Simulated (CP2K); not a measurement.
The system is NiMoIrPdW.

```xyz
5
Lattice="4.1467 0.0000 0.0000 -2.0734 3.5911 0.0000 0.0000 0.0000 5.4163" Properties=species:S:1:pos:R:3 pbc="T T T"
Ni    0.0000    0.0000    0.1203
Mo    2.0734    1.1970    2.4913
Pd    0.0000    2.3941    4.0406
Ir    0.0000    2.3941    1.3888
W     2.0734    1.1970    5.4155
```

The cell was built by a generator and needn't be a form met in nature.

Base run:

- Program: CP2K 2026.2
- Functional: r2SCAN
- Potentials or basis: GTH_POTENTIALS Ni GTH-PBE-q18, Pd GTH-PBE-q18, Ir GTH-PBE-q17, W GTH-PBE-q14; POTENTIAL_UZH Mo GTH-PBE-q14; TZVP-MOLOPT-SR-GTH, TZVP-MOLOPT-PBE-GTH basis
- Density cutoff: 13606 eV
- k mesh: 7 × 7 × 5
- Occupations: fermi-dirac, width 0.05 eV
- Spin: collinear spin, ferromagnetic start
- Starting moments: [1.0, 1.0, 0.0, 0.6, 0.0] μB

Its results: pressure -5.3 GPa.

Problem. The run is repeated on the same cell with these changes: functional from r2SCAN to RPBE. What comes out?

Solution. Pressure 3.1 GPa.

Caveats: the potentials were made for another functional, which shifts forces and pressure; the basis of atomic orbitals isn't converged, which shifts pressures, moduli and gaps.

Wall times with 5 atoms in the input: RPBE band structure, 8.4 min on 4 MPI ranks of Intel Xeon Platinum 8375C (Ice Lake); r2SCAN band structure, 30 min on 4 threads of Arm Neoverse N1. Launch command of the longer: `OMP_NUM_THREADS=4 cp2k.psmp -i nimoirpdw_bands.inp -o nimoirpdw_bands.out`. Each time covers all that its run computed. The hosts were shared with other jobs.
